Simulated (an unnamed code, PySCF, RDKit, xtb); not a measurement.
**Solving CH2F2Ga, step by step**

Given the formula CH2F2Ga (odd number of electrons) and nothing else, which arrangement of the atoms is the most stable in the gas at 298.15 K, and what are its properties?

Plan: many cheap relaxations first (GFN2-xTB), then density-functional screening, relaxation at B3LYP-D3(BJ)/def2-SVP, vibrations and a final energy. The numbers are computed, not measured.

6 further runs of the same task are left out: 3 that didn't finish, 3 set aside as unsound or not needed.

## 1. Possible bonding patterns

A program enumerates the bonding patterns with one Lewis structure each (two rings at most, one unusual centre or charged pair), with their diastereomers. O–O, O–halogen and N–halogen bonds and N–N–N chains are not drawn. That gives 5 candidates.

```tsv
label	SMILES	spin
c039	F[CH][GaH][F]	doublet
c061	F[C](F)[GaH2]	doublet
c259	F[CH2][Ga][F]	doublet
c828	F[CH](F)[GaH]	doublet
c954	[CH2][Ga]([F])[F]	doublet
```

Candidates are built by distance geometry, with a force field where one applies, in up to four conformers (letters a to d). 10 starts with atoms placed at random are added, to find patterns that the rules miss.

## 2. Cheap relaxation of all starts

All 24 starts are relaxed the same way. One of them, c192 (atoms placed at random), in full:

Input file start.xyz:

```xyz
6
c192
C     -1.246660    -0.609250     0.579000
F      0.587090    -0.600910     1.732160
F     -0.951770    -1.280840    -0.292540
Ga     0.768820    -0.118400    -0.148220
H     -0.833530     0.465050    -0.340460
H      0.468060     0.129520    -2.098720
```

Command:

```console
$ xtb start.xyz --gfn 2 --opt --uhf 1
```

Standard output (excerpt; [...] marks lines left out):

```text
* xtb version 6.7.1
[...]
          :  # basis functions                  24          :
[...]
          :  # electrons                        23          :
[...]
          :  Hamiltonian                  GFN2-xTB          :
[...]
          :  net charge                          0          :
          :  unpaired electrons                  1          :
[...]
   *** convergence criteria satisfied after 17 iterations ***
[...]
   *** GEOMETRY OPTIMIZATION CONVERGED AFTER 24 ITERATIONS ***
[...]
   *** convergence criteria satisfied after 3 iterations ***
[...]
         ::                     SUMMARY                     ::
         :::::::::::::::::::::::::::::::::::::::::::::::::::::
         :: total energy             -13.761303296894 Eh    ::
         :: gradient norm              0.000622417239 Eh/a0 ::
         :: HOMO-LUMO gap              4.369412670163 eV    ::
         ::.................................................::
         :: SCC energy               -13.789632187146 Eh    ::
         :: -> isotropic ES            0.019118153956 Eh    ::
         :: -> anisotropic ES         -0.000419963242 Eh    ::
         :: -> anisotropic XC         -0.002769578270 Eh    ::
         :: -> dispersion             -0.003613825054 Eh    ::
         :: repulsion energy           0.028328890252 Eh    ::
         :: add. restraining           0.000000000000 Eh    ::
         :: total charge               0.000000000000 e     ::
         :::::::::::::::::::::::::::::::::::::::::::::::::::::
[...]
        12        1.0000           -0.3503212              -9.5327 (HOMO)
        13                         -0.1897482              -5.1633 (LUMO)
[...]
     #   Z          covCN         q      C6AA      α(0)
     1   6 C        2.539     0.097    25.926     8.321
     2   9 F        1.039    -0.167    10.887     3.899
     3   9 F        1.041    -0.167    10.894     3.900
     4  31 Ga       0.865     0.333   318.855    45.671
     5   1 H        0.922     0.099     1.793     2.094
     6   1 H        0.301    -0.195    24.169     8.913
[...]
     #   Z sym  total        # sym  WBO       # sym  WBO       # sym  WBO
 ---------------------------------------------------------------------------
     1   6 C    3.058 --     2 F    0.899     3 F    0.898     5 H    0.880
                             6 H    0.211     4 Ga   0.171
     2   9 F    1.286 --     1 C    0.899     4 Ga   0.311
     3   9 F    1.285 --     1 C    0.898     4 Ga   0.312
     4  31 Ga   1.368 --     6 H    0.547     3 F    0.312     2 F    0.311
                             1 C    0.171
     5   1 H    0.989 --     1 C    0.880
     6   1 H    0.886 --     4 Ga   0.547     1 C    0.211
 ---------------------------------------------------------------------------
[...]
molecular dipole:
                 x           y           z       tot (Debye)
 q only:        0.571      -0.306      -0.205
   full:        1.199      -0.625      -0.451       3.622
molecular quadrupole (traceless):
[...]
          | TOTAL ENERGY              -13.761303296894 Eh   |
          | GRADIENT NORM               0.000622417239 Eh/α |
          | HOMO-LUMO GAP               4.369412670163 eV   |
           -------------------------------------------------
[...]
```

## 3. Distinct minima at GFN2-xTB

24 of the 24 relaxations converged; 13 ended on a minimum already found. 11 distinct structures remain:

```tsv
label	start	SMILES after	spin	energy (kcal/mol)	note
c259a	drawn and random	F[CH2][Ga][F]	doublet	0.0	
c196	random and drawn	F[CH2][Ga][F]	doublet	0.0	
c661	random	F[CH2][Ga][F]	doublet	0.0	
c525	random	[CH2]F.[F][Ga]	doublet	6.5	fell apart
c954a	drawn	[CH2][Ga]([F])[F]	doublet	8.0	
c911	random	F[CH][GaH][F]	doublet	44.4	
c319	random and drawn	F[CH][GaH][F]	doublet	44.8	
c828b	drawn	F[CH](F)[GaH]	doublet	57.1	
c192	random	F[CH]F.[Ga].[H]	doublet	60.9	fell apart
c031	random	F[CH]F.[GaH]	doublet	65.6	fell apart
c061b	drawn	F[C](F)[GaH2]	doublet	88.2
```

GFN2-xTB has no spin polarisation, so it can't rank spin states and is rough for open shells.

## 4. Single points on the low minima

A choice of the minima (the low ones first, few conformers of a pattern, up to a cap) and the lowest that fell apart get a single point at r2SCAN-D4/def2-SVP on the tight-binding geometry, and one at HF/STO-3G for comparison. The first, c259a:

Input file input.yaml:

```yaml
crystal:
  periodic: [false, false, false]
  atoms:
    - symbol: C
      position_ang: [1.321625, -1.748856, -0.661412]
    - symbol: F
      position_ang: [1.433411, -0.591766, -1.382997]
    - symbol: F
      position_ang: [-1.121707, -1.909114, 1.387136]
    - symbol: Ga
      position_ang: [0.284132, -0.805329, 1.166781]
    - symbol: H
      position_ang: [0.611583, -2.413423, -1.148383]
    - symbol: H
      position_ang: [2.311453, -2.165751, -0.494039]
basis:
  gaussian:
    orbitals: def2-SVP
magnetization:
  spin_polarized: true
  initial_magnetization: 1
output:
  orbitals: {seedname: orbitals}
scf:
  lower_state_search: "off"
hamiltonian:
  xc: {name: r2SCAN}
  dispersion: d4
```

Command:

```console
$ dft run input.yaml --threads 1 --pin off --max-ram 2610MiB --events-out events.jsonl --progress --plain --runs-dir runs
```

Standard output (excerpt; [...] marks lines left out):

```text
Warning: RAYON_NUM_THREADS=1 ignored (pool sized by the plan → 1); use --threads N
Functional definition: r2SCAN
  name "r2SCAN"
[...]
925 factors; their error is unknown
[...]
mean field -58865.87470933 eV, -2163.2809948450 hartree, gradient 4.2e-6 eV, S^2 0.766437; 0 other end points of the search recorded, 0 dependent functions left out
reference -58865.87472231 eV, -2163.2809953221 hartree; 29, 28 occupied and 55, 56 virtual orbitals, 925 factors
Total energy: -58865.89591612 eV, -2163.2817741799 hartree
Checks for a lower state left out: stability, starts, cluster_reference, orbital_swaps, neighbouring_geometries, increment
```

Run time: 9.3 s. Hardware: 1 thread of AMD EPYC (Zen 3), shared host.

Relative energies in kcal/mol, each column from its lowest structure that stays in one piece:

```tsv
label	SMILES	spin	GFN2-xTB	HF/STO-3G	r2SCAN-D4/def2-SVP
c954a	[CH2][Ga]([F])[F]	doublet	8.0	27.5	0.0
c196	F[CH2][Ga][F]	doublet	0.0	2.5	28.8
c259a	F[CH2][Ga][F]	doublet	0.0	0.0	28.8
c525	[CH2]F.[F][Ga]	doublet	6.5	24.0	34.2
c911	F[CH][GaH][F]	doublet	44.4	20.0	37.8
```

Measured from c954a, GFN2-xTB misplaces c259a by 37 kcal/mol against r2SCAN-D4/def2-SVP, so minima dropped on its energies alone could hide the lowest isomer.

## 5. Refinement at B3LYP-D3(BJ)/def2-SVP

3 candidates are relaxed at B3LYP-D3(BJ)/def2-SVP (chosen among the lowest in one piece). The first, c954a:

Input file input.yaml:

```yaml
crystal:
  periodic: [false, false, false]
  atoms:
    - {symbol: C, position_ang: [1.155485, -1.069630, -1.088763]}
    - {symbol: F, position_ang: [1.506599, -2.218054, 1.952715]}
    - {symbol: F, position_ang: [-1.038587, -2.743431, 0.666284]}
    - {symbol: Ga, position_ang: [0.537288, -2.015520, 0.519576]}
    - {symbol: H, position_ang: [0.507182, -0.976576, -1.945187]}
    - {symbol: H, position_ang: [2.145191, -0.642231, -1.117774]}
basis:
  gaussian: {orbitals: def2-SVP}
magnetization: {spin_polarized: true, initial_magnetization: 1}
hamiltonian: {xc: {name: B3LYP}, dispersion: d3bj}
relax: {f_tol: 0.003}
```

Command:

```console
$ dft run input.yaml --threads 1 --pin off --max-ram 2610MiB --events-out events.jsonl --progress --plain --runs-dir runs
```

Standard output (excerpt; [...] marks lines left out):

```text
Warning: RAYON_NUM_THREADS=1 ignored (pool sized by the plan → 1); use --threads N
[...]
Functional definition: B3LYP
  name "B3LYP"
[...]
892 factors; integrals over basis functions are off by at most 3.2e-4 eV
[...]
mean field -58871.44907000 eV, -2163.4858488213 hartree, gradient 6.0e-5 eV, S^2 0.753622; 0 other end points of the search recorded, 0 dependent functions left out
[...]
reference -58871.44929881 eV, -2163.4858572296 hartree; 29, 28 occupied and 55, 56 virtual orbitals, 892 factors
relax step   1: F+E_penalty+E_count = -58871.58916988 eV  Δ(F+E_penalty+E_count) = +0.000e0 eV  max|allowed force component| = 1.275e0 eV/Å  Δτ_max = 0.0000 Å  (28 SCF iters, accepted)
[...]
relax step   5: F+E_penalty+E_count = -58871.62404253 eV  Δ(F+E_penalty+E_count) = +1.241e-4 eV  max|allowed force component| = 3.994e-2 eV/Å  Δτ_max = 0.0236 Å  (30 SCF iters, rejected (line search))
[...]
892 factors; integrals over basis functions are off by at most 3.4e-4 eV
mean field -58871.48386503 eV, -2163.4871275148 hartree, gradient 7.3e-5 eV, S^2 0.753471; 1 other end points of the search recorded, 0 dependent functions left out
[...]
reference -58871.48409377 eV, -2163.4871359208 hartree; 29, 28 occupied and 55, 56 virtual orbitals, 892 factors
Total energy: -58871.62477872 eV, -2163.4923059974 hartree
Atom 0 at     1.145003    -1.086592    -1.060582 Å, force     0.000050     0.001771    -0.000637 eV/Å
Atom 1 at     1.513943    -2.213726     1.948304 Å, force    -0.000453     0.000315     0.000571 eV/Å
Atom 2 at    -1.040894    -2.739348     0.657147 Å, force    -0.000202     0.000408     0.000602 eV/Å
Atom 3 at     0.542519    -2.007643     0.506369 Å, force     0.000259    -0.002450     0.000314 eV/Å
Atom 4 at     0.509694    -0.977042    -1.944945 Å, force    -0.000249    -0.000114    -0.000626 eV/Å
Atom 5 at     2.142893    -0.641090    -1.119442 Å, force     0.000596     0.000070    -0.000224 eV/Å
Dipole moment:     0.217062     0.332855    -0.565002 e Å
```

Wall time 73 s (1 thread of AMD EPYC (Zen 3), shared host).

Energy change by step (eV): 0.0000, -0.0298, -0.0350, -0.0350, -0.0349, -0.0354.

After the run. Bond lengths: C1–Ga4 1.915 Å, F2–Ga4 1.751 Å, F3–Ga4 1.751 Å, C1–H5 1.094 Å, C1–H6 1.094 Å. Angles: C1–Ga4–F2 123.8°, C1–Ga4–F3 123.8°, F2–Ga4–F3 112.4°, Ga4–C1–H5 121.8°, Ga4–C1–H6 121.8°, H5–C1–H6 116.4°.

## 6. The relaxed candidates

```tsv
label	spin	r2SCAN-D4/def2-SVP (kcal/mol)	B3LYP-D3(BJ)/def2-SVP, relaxed (kcal/mol)	time	note
c954a	doublet	0.0	0.0	73 s	
c259a	doublet	28.8	18.8	3.3 min	same minimum as c196
c196	doublet	28.8	18.8	4.6 min
```

c954a: Bond lengths: C1–Ga4 1.915 Å, F2–Ga4 1.751 Å, F3–Ga4 1.751 Å, C1–H5 1.094 Å, C1–H6 1.094 Å. Angles: C1–Ga4–F2 123.8°, C1–Ga4–F3 123.8°, F2–Ga4–F3 112.4°, Ga4–C1–H5 121.8°, Ga4–C1–H6 121.8°, H5–C1–H6 116.4°.

c259a: Bond lengths: C1–F2 1.363 Å, C1–Ga4 2.104 Å, F3–Ga4 1.782 Å, C1–H5 1.104 Å, C1–H6 1.104 Å. Angles: F2–C1–Ga4 113.0°, C1–Ga4–F3 106.5°, F2–C1–H5 111.0°, F2–C1–H6 111.0°, Ga4–C1–H5 105.4°, Ga4–C1–H6 105.4°, H5–C1–H6 110.8°.

c196: Bond lengths: C1–F2 1.363 Å, C1–Ga4 2.104 Å, F3–Ga4 1.782 Å, C1–H5 1.104 Å, C1–H6 1.104 Å. Angles: F2–C1–Ga4 113.0°, C1–Ga4–F3 106.5°, F2–C1–H5 111.0°, F2–C1–H6 111.0°, Ga4–C1–H5 105.4°, Ga4–C1–H6 105.4°, H5–C1–H6 110.8°.

## 7. Are they minima? Harmonic frequencies

The lowest few in one piece go on as finalists. Harmonic vibrations at B3LYP-D3(BJ)/def2-SVP test each finalist and give the zero-point energy and the thermal terms. The first, c954a:

Input file input.yaml:

```yaml
crystal:
  periodic: [false, false, false]
  atoms:
    - {symbol: C, position_ang: [1.145003, -1.086592, -1.060582]}
    - {symbol: F, position_ang: [1.513943, -2.213726, 1.948304]}
    - {symbol: F, position_ang: [-1.040894, -2.739348, 0.657147]}
    - {symbol: Ga, position_ang: [0.542519, -2.007643, 0.506369]}
    - {symbol: H, position_ang: [0.509694, -0.977042, -1.944945]}
    - {symbol: H, position_ang: [2.142893, -0.641090, -1.119442]}
basis:
  gaussian:
    orbitals: def2-SVP
magnetization:
  spin_polarized: true
  initial_magnetization: 1
hamiltonian:
  xc: {name: B3LYP}
  dispersion: d3bj
scf:
  lower_state_search: "off"
phonons: {}
```

Command:

```console
$ dft run input.yaml --threads 1 --pin off --max-ram 2610MiB --events-out events.jsonl --progress --plain --runs-dir runs
```

Standard output (excerpt; [...] marks lines left out):

```text
Warning: RAYON_NUM_THREADS=1 ignored (pool sized by the plan → 1); use --threads N
Functional definition: B3LYP
  name "B3LYP"
[...]
893 factors; integrals over basis functions are off by at most 3.1e-4 eV
[...]
mean field -58871.48386637 eV, -2163.4871275641 hartree, gradient 2.0e-6 eV, S^2 0.753471; 0 other end points of the search recorded, 0 dependent functions left out
[...]
reference -58871.48409511 eV, -2163.4871359701 hartree; 29, 28 occupied and 55, 56 virtual orbitals, 893 factors
[...]
893 factors; integrals over basis functions are off by at most 3.1e-4 eV
mean field -58871.48373041 eV, -2163.4871225676 hartree, gradient 2.9e-6 eV, S^2 0.753473; 0 other end points of the search recorded, 0 dependent functions left out
[...]
reference -58871.48395915 eV, -2163.4871309735 hartree; 29, 28 occupied and 55, 56 virtual orbitals, 893 factors
[...]
reference -58871.48409532 eV, -2163.4871359779 hartree; 29, 28 occupied and 55, 56 virtual orbitals, 893 factors
Total energy: -58871.62478006 eV, -2163.4923060467 hartree
Atom 0 at     1.145003    -1.086592    -1.060582 Å, force     0.000040     0.001776    -0.000655 eV/Å
Atom 1 at     1.513943    -2.213726     1.948304 Å, force    -0.000444     0.000313     0.000587 eV/Å
Atom 2 at    -1.040894    -2.739348     0.657147 Å, force    -0.000202     0.000409     0.000602 eV/Å
Atom 3 at     0.542519    -2.007643     0.506369 Å, force     0.000254    -0.002447     0.000291 eV/Å
Atom 4 at     0.509694    -0.977042    -1.944945 Å, force    -0.000233    -0.000117    -0.000603 eV/Å
Atom 5 at     2.142893    -0.641090    -1.119442 Å, force     0.000585     0.000066    -0.000223 eV/Å
Dipole moment:     0.217062     0.332856    -0.565001 e Å
Vibrations: 150.71 186.63 193.99 204.16 563.95 622.73 699.83 717.74 729.52 1341.48 3135.87 3256.03 cm⁻¹, zero-point energy 0.731670 eV
Checks for a lower state left out: stability, starts, cluster_reference, orbital_swaps, neighbouring_geometries, increment
```

Run time: 4.2 min. Hardware: 1 thread of AMD EPYC (Zen 3), shared host.

## 8. Zero-point energy and free-energy terms

At 298.15 K and 1 atm, ideal gas, rigid rotor and harmonic oscillator:

```tsv
label	SMILES	spin	point group	lowest mode (cm⁻¹)	zero-point (kcal/mol)	G − E (kcal/mol)
c954a	[CH2][Ga]([F])[F]	doublet	C2v	151	16.9	-1.8
c196	F[CH2][Ga][F]	doublet	Cs	49	18.7	-1.0
```

## 9. Energies at the top level

Each finalist gets a single point at CCSD(T)/def2-SVP + MP2/def2-TZVPP - MP2/def2-SVP.

c954a, CCSD(T)/def2-SVP:

Edit input.yaml of step 7 so:

```diff
@@ -12,2 +12,7 @@
     orbitals: def2-SVP
+correlation:
+  method: ccsd_t
+  frozen_orbitals: {C: 1, Ga: 9, F: 1, H: 0}
+scf:
+  omitted_lower_state_checks: [cluster_reference]
 magnetization:
@@ -15,7 +20 @@
   initial_magnetization: 1
-hamiltonian:
-  xc: {name: B3LYP}
-  dispersion: d3bj
-scf:
-  lower_state_search: "off"
-phonons: {}
```

Command:

```console
$ dft run input.yaml --threads 1 --pin off --max-ram 2610MiB --events-out events.jsonl --progress --plain --runs-dir runs
```

Standard output (excerpt; [...] marks lines left out):

```text
Warning: RAYON_NUM_THREADS=1 ignored (pool sized by the plan → 1); use --threads N
Functional definition: HF
  name "HF"
[...]
827 factors; integrals over basis functions are off by at most 6.1e-4 eV
[...]
mean field -58797.52008577 eV, -2160.7690087616 hartree, gradient 2.3e-6 eV, S^2 0.760095; 0 other end points of the search recorded, 0 dependent functions left out
12 core orbitals not correlated: weight in the atoms' cores, before any rotation towards them, 1.000 or more for the frozen orbitals, at most 0.000 for the correlated occupied ones
reference -58797.52008577 eV, -2160.7690087616 hartree; 17, 16 occupied and 55, 56 virtual orbitals, 827 factors
second order -18.86988489 eV of doubles, -0.00000000 eV of singles
cycle   1  -18.47712065 eV  change    3.9e-1 eV  update   1.1e-1
[...]
cycle  10  -19.09874592 eV  change   -4.0e-6 eV  update   1.5e-5
perturbative correction -0.41947234 eV, -0.0154153241 hartree
Total energy: -58817.03830404 eV, -2161.4862900528 hartree
Checks for a lower state left out: cluster_reference
```

Wall time 60 s (1 thread of AMD EPYC (Zen 3), shared host); peak memory 0.56 GiB.

## 10. c954a at MP2/def2-TZVPP

Edit input.yaml of step 9 so:

```diff
@@ -1 +1,4 @@
+basis:
+  gaussian:
+    orbitals: def2-TZVPP
 crystal:
@@ -9,10 +12,2 @@
     - {symbol: H, position_ang: [2.142893, -0.641090, -1.119442]}
-basis:
-  gaussian:
-    orbitals: def2-SVP
-correlation:
-  method: ccsd_t
-  frozen_orbitals: {C: 1, Ga: 9, F: 1, H: 0}
-scf:
-  omitted_lower_state_checks: [cluster_reference]
 magnetization:
@@ -20 +15,4 @@
   initial_magnetization: 1
+correlation:
+  method: mp2
+  frozen_orbitals: {C: 1, Ga: 9, F: 1, H: 0}
```

Command:

```console
$ dft run input.yaml --threads 1 --pin off --max-ram 2610MiB --events-out events.jsonl --progress --plain --runs-dir runs
```

Standard output:

```text
Warning: RAYON_NUM_THREADS=1 ignored (pool sized by the plan → 1); use --threads N
Functional definition: HF
  name "HF"
  exchange = exact_x
  correlation = 0
1079 factors; integrals over basis functions are off by at most 8.9e-4 eV
mean field evaluation 1: about -58809.0453 eV, gradient 3.1e1 eV
mean field evaluation 2: about -58809.0492 eV, gradient 3.1e1 eV
mean field evaluation 4: about -58812.4310 eV, gradient 2.2e0 eV
mean field evaluation 8: about -58812.4748 eV, gradient 2.1e-1 eV
mean field -58812.47575119 eV, -2161.3186193282 hartree, gradient 4.2e-6 eV, S^2 0.761107; 0 other end points of the search recorded, 0 dependent functions left out
12 core orbitals not correlated: weight in the atoms' cores, before any rotation towards them, 1.000 or more for the frozen orbitals, at most 0.000 for the correlated occupied ones
reference -58812.47575119 eV, -2161.3186193282 hartree; 17, 16 occupied and 140, 141 virtual orbitals, 1079 factors
second order -23.47733920 eV of doubles, -0.00000000 eV of singles
Total energy: -58835.95309039 eV, -2162.1813956303 hartree
```

Wall time 18 s (1 thread of AMD EPYC (Zen 3), shared host).

## 11. c196 at CCSD(T)/def2-SVP

Input file input.yaml:

```yaml
crystal:
  periodic: [false, false, false]
  atoms:
    - {symbol: C, position_ang: [0.793860, -0.636137, 0.005325]}
    - {symbol: F, position_ang: [-0.404058, -0.911447, 0.594834]}
    - {symbol: F, position_ang: [2.524348, 1.494291, -1.475897]}
    - {symbol: Ga, position_ang: [0.905992, 1.324794, -0.748586]}
    - {symbol: H, position_ang: [1.620743, -0.718563, 0.732294]}
    - {symbol: H, position_ang: [0.967746, -1.294608, -0.863690]}
basis:
  gaussian: {orbitals: def2-SVP}
magnetization: {spin_polarized: true, initial_magnetization: 1}
correlation: {method: ccsd_t, frozen_orbitals: {C: 1, Ga: 9, F: 1, H: 0}}
scf: {omitted_lower_state_checks: [cluster_reference]}
```

Command:

```console
$ dft run input.yaml --threads 1 --pin off --max-ram 2610MiB --events-out events.jsonl --progress --plain --runs-dir runs
```

Standard output (excerpt; [...] marks lines left out):

```text
Warning: RAYON_NUM_THREADS=1 ignored (pool sized by the plan → 1); use --threads N
Functional definition: HF
  name "HF"
[...]
828 factors; integrals over basis functions are off by at most 9.3e-4 eV
[...]
mean field -58796.06129699 eV, -2160.7153992627 hartree, gradient 2.6e-6 eV, S^2 0.776349; 0 other end points of the search recorded, 0 dependent functions left out
12 core orbitals not correlated: weight in the atoms' cores, before any rotation towards them, 1.000 or more for the frozen orbitals, at most 0.000 for the correlated occupied ones
reference -58796.06129699 eV, -2160.7153992627 hartree; 17, 16 occupied and 55, 56 virtual orbitals, 828 factors
second order -18.98669384 eV of doubles, -0.00000000 eV of singles
cycle   1  -18.60870917 eV  change    3.8e-1 eV  update   1.2e-1
[...]
cycle  11  -19.27752033 eV  change   -1.0e-6 eV  update   2.9e-5
perturbative correction -0.46874661 eV, -0.0172261200 hartree
Total energy: -58815.80756393 eV, -2161.4410611882 hartree
Checks for a lower state left out: cluster_reference
```

Run time: 60 s. Hardware: 1 thread of AMD EPYC (Zen 3), shared host; peak memory 0.56 GiB.

## 12. Free energies and the winner

Energies in kcal/mol from c954a; G adds the thermal terms to the CCSD(T)/def2-SVP + MP2/def2-TZVPP - MP2/def2-SVP energy. The columns left of the relaxed level are at the tight-binding geometries.

```tsv
label	SMILES	spin	GFN2-xTB	HF/STO-3G	r2SCAN-D4/def2-SVP	B3LYP-D3(BJ)/def2-SVP	HF/def2-SVP	MP2/def2-SVP	CCSD(T)/def2-SVP + MP2/def2-TZVPP - MP2/def2-SVP	G	share at equilibrium	T1
c954a	[CH2][Ga]([F])[F]	doublet	0.0	0.0	0.0	0.0	0.0	0.0	0.0	0.0	100.0 %	0.014
c196	F[CH2][Ga][F]	doublet	-8.0	-25.0	28.8	18.8	33.6	30.9	27.4	28.3	< 0.1 %	0.016
```

Lowest found: c954a, `[CH2][Ga]([F])[F]`, a doublet of point group C2v. Bond lengths: C1–Ga4 1.915 Å, F2–Ga4 1.751 Å, F3–Ga4 1.751 Å, C1–H5 1.094 Å, C1–H6 1.094 Å. Angles: C1–Ga4–F2 123.8°, C1–Ga4–F3 123.8°, F2–Ga4–F3 112.4°, Ga4–C1–H5 121.8°, Ga4–C1–H6 121.8°, H5–C1–H6 116.4°.

```xyz
6

C     1.1450   -1.0866   -1.0606
F     1.5139   -2.2137    1.9483
F    -1.0409   -2.7393    0.6571
Ga    0.5425   -2.0076    0.5064
H     0.5097   -0.9770   -1.9449
H     2.1429   -0.6411   -1.1194
```

(Part 1 of 2 ends here.)
